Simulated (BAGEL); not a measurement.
# C2H6Zn (dimethylzinc): HF/cc-pVDZ (density fitting with qzvpp-jkfit)

What is the vertical ionisation energy of C2H6Zn (dimethylzinc) at HF/cc-pVDZ (density fitting with qzvpp-jkfit)? 

Program for the calculation: BAGEL 1.2.2.

2 further runs of the same task are left out: 2 that didn't finish.

## 1. Starting point

The species is C2H6Zn (9 atoms), meant as a singlet with charge 0. As SMILES, `[CH3][Zn][CH3]`. The shape is that of a PBE0-D4/def2-TZVP optimisation.

Bond lengths: C1–Zn2 1.943 Å, Zn2–C3 1.943 Å, C1–H4 1.093 Å, C1–H5 1.093 Å, C1–H6 1.093 Å, C3–H7 1.093 Å, C3–H8 1.093 Å, C3–H9 1.093 Å. Some angles: C1–Zn2–C3 180.0°, Zn2–C1–H4 111.1°, Zn2–C1–H5 111.1°, Zn2–C1–H6 111.1°, Zn2–C3–H7 111.1°, Zn2–C3–H8 111.1°, Zn2–C3–H9 111.1°, H4–C1–H5 107.8°, H4–C1–H6 107.8°, H5–C1–H6 107.8°.

## 2. The energy at HF/cc-pVDZ (density fitting with qzvpp-jkfit)

Input file input.json:

```json
{ "bagel": [

{
  "title": "molecule",
  "basis": "cc-pvdz.json",
  "df_basis": "qzvpp-jkfit",
  "angstrom": true,
  "geometry": [
    { "atom": "C", "xyz": [   -0.934300,    1.300600,   -1.087000 ] },
    { "atom": "Zn", "xyz": [    0.010100,   -0.005000,   -0.002000 ] },
    { "atom": "C", "xyz": [    0.954000,   -1.310800,    1.083200 ] },
    { "atom": "H", "xyz": [   -1.806900,    0.853700,   -1.571000 ] },
    { "atom": "H", "xyz": [   -0.287700,    1.703200,   -1.871400 ] },
    { "atom": "H", "xyz": [   -1.283400,    2.139700,   -0.479300 ] },
    { "atom": "H", "xyz": [    0.467300,   -2.288700,    1.035600 ] },
    { "atom": "H", "xyz": [    1.985500,   -1.434900,    0.742600 ] },
    { "atom": "H", "xyz": [    0.983900,   -1.004000,    2.132200 ] }
  ]
},
{
  "title": "hf"
},
{
  "title": "print",
  "file": "orbitals.molden",
  "orbitals": true
}

]}
```

The basis set cc-pVDZ is read from a file made from the Basis Set Exchange's data (not shown).

Started as:

```bash
$ BAGEL_NUM_THREADS=1 BAGEL input.json > input.out
```

Output:

```text
* using 1 threads per process

  ===============================================================
  ===============================================================

  *** Geometry ***

  { "atom" : "C", "xyz" : [     -1.765571,      2.457778,     -2.054132 ] },
  { "atom" : "Zn", "xyz" : [      0.019086,     -0.009449,     -0.003779 ] },
  { "atom" : "C", "xyz" : [      1.802799,     -2.477053,      2.046951 ] },
  { "atom" : "H", "xyz" : [     -3.414546,      1.613259,     -2.968760 ] },
  { "atom" : "H", "xyz" : [     -0.543674,      3.218582,     -3.536433 ] },
  { "atom" : "H", "xyz" : [     -2.425275,      4.043447,     -0.905746 ] },
  { "atom" : "H", "xyz" : [      0.883069,     -4.325016,      1.957000 ] },
  { "atom" : "H", "xyz" : [      3.752051,     -2.711568,      1.403311 ] },
  { "atom" : "H", "xyz" : [      1.859302,     -1.897285,      4.029274 ] },

  Number of auxiliary basis functions:      522

  Since a DF basis is specified, we compute 2- and 3-index integrals:
    o Being stored without compression. Storage requirement is 0.043 GB

  Number of basis functions:      101
  Number of electrons      :       48

    * METHOD: MOLECULE                             0.49

  *** RHF ***

  === Nuclear Repulsion ===
   164.8545286034

      * DIIS with orbital gradients will be used.

  === RHF iteration (cc-pvdz.json) ===
      0      -1856.88704641          0.01510934           0.09
      1      -1857.01349602          0.00856550           0.09
      2      -1857.04944127          0.00261823           0.09
      3      -1857.05197143          0.00101771           0.09
      4      -1857.05253329          0.00008128           0.11
      5      -1857.05254215          0.00002181           0.08
      6      -1857.05254291          0.00000611           0.09
      7      -1857.05254297          0.00000136           0.09
      8      -1857.05254297          0.00000044           0.09
      9      -1857.05254297          0.00000030           0.10
     10      -1857.05254297          0.00000004           0.10
     11      -1857.05254297          0.00000001           0.10
     12      -1857.05254297          0.00000000           0.08
    * SCF iteration converged.

    * Permanent dipole moment:
           (   -0.000198,    -0.000090,     0.000089) a.u.

    * METHOD: HF                                   1.54

    * METHOD: PRINT                                0.02

  ===============================================================
```

Run time: 3 s. Hardware: 1 thread of Intel Xeon 6975P-C (Granite Rapids), shared host; peak memory 0.15 GiB.

## 3. The doublet cation at the same level

Edit input.json of step 2 so:

```diff
@@ -20,3 +20,5 @@
 {
-  "title": "hf"
+  "title": "uhf",
+  "charge": 1,
+  "nopen": 1
 },
```

The basis set cc-pVDZ is read from a file made from the Basis Set Exchange's data (not shown).

Started as:

```bash
$ BAGEL_NUM_THREADS=1 BAGEL input.json > input.out
```

Output:

```text
* using 1 threads per process

  ===============================================================
  ===============================================================

  *** Geometry ***

  { "atom" : "C", "xyz" : [     -1.765571,      2.457778,     -2.054132 ] },
  { "atom" : "Zn", "xyz" : [      0.019086,     -0.009449,     -0.003779 ] },
  { "atom" : "C", "xyz" : [      1.802799,     -2.477053,      2.046951 ] },
  { "atom" : "H", "xyz" : [     -3.414546,      1.613259,     -2.968760 ] },
  { "atom" : "H", "xyz" : [     -0.543674,      3.218582,     -3.536433 ] },
  { "atom" : "H", "xyz" : [     -2.425275,      4.043447,     -0.905746 ] },
  { "atom" : "H", "xyz" : [      0.883069,     -4.325016,      1.957000 ] },
  { "atom" : "H", "xyz" : [      3.752051,     -2.711568,      1.403311 ] },
  { "atom" : "H", "xyz" : [      1.859302,     -1.897285,      4.029274 ] },

  Number of auxiliary basis functions:      522

  Since a DF basis is specified, we compute 2- and 3-index integrals:
    o Being stored without compression. Storage requirement is 0.043 GB

  Number of basis functions:      101
  Number of electrons      :       48

    * METHOD: MOLECULE                             0.28

  *** Open-shell HF ***

  === Nuclear Repulsion ===
   164.8545286034

      * DIIS with orbital gradients will be used.

  === UHF iteration (cc-pvdz.json) ===
      0      -1856.62808981          0.02254483           0.20
      1      -1856.71708802          0.01491302           0.20
      2      -1856.72523949          0.01496255           0.19
      3      -1856.74399270          0.00129396           0.16
      4      -1856.74502166          0.00046529           0.15
      5      -1856.74543542          0.00015081           0.15
      6      -1856.74554622          0.00005546           0.15
      7      -1856.74556896          0.00002091           0.15
      8      -1856.74557232          0.00000633           0.15
      9      -1856.74557271          0.00000312           0.18
     10      -1856.74557277          0.00000137           0.16
     11      -1856.74557280          0.00000064           0.15
     12      -1856.74557281          0.00000020           0.15
     13      -1856.74557281          0.00000008           0.15
     14      -1856.74557281          0.00000005           0.15
     15      -1856.74557281          0.00000003           0.16
     16      -1856.74557281          0.00000003           0.16
     17      -1856.74557281          0.00000002           0.16
     18      -1856.74557281          0.00000002           0.15
     19      -1856.74557281          0.00000001           0.15
     20      -1856.74557281          0.00000001           0.16
    * SCF iteration converged.

    * S^2 (UHF) is 0.8590

    * Permanent dipole moment:
           (    0.000167,    -0.000185,     0.000205) a.u.

    * METHOD: UHF                                  3.66

    * METHOD: PRINT                                0.01

  ===============================================================
```

It took 5.1 s on 1 thread of Intel Xeon 6975P-C (Granite Rapids), shared host; peak memory 0.15 GiB.

## 4. Outcome

Level: HF/cc-pVDZ (density fitting with qzvpp-jkfit).

| quantity | value |
| --- | --- |
| singlet C2H6Zn: total energy | -1857.05254 Eh |
| singlet C2H6Zn: dipole moment | 0.00 D |
| singlet C2H6Zn: HOMO energy | -9.77 eV |
| singlet C2H6Zn: LUMO energy | 2.26 eV |
| singlet C2H6Zn: HOMO–LUMO gap | 12.03 eV |
| doublet cation: total energy | -1856.74557 Eh |
| doublet cation: ⟨S²⟩ | 0.859 |
| vertical ionisation energy (to the doublet cation) | 8.353 eV |

In words: Removing an electron at fixed nuclei costs 8.35 eV (193 kcal/mol). −ε(HOMO) before ionisation, 9.77 eV, is 1.41 eV above this ionisation energy. ⟨S²⟩ (doublet cation) is 0.86 where a pure doublet has 0.75: the reference is spin-contaminated.
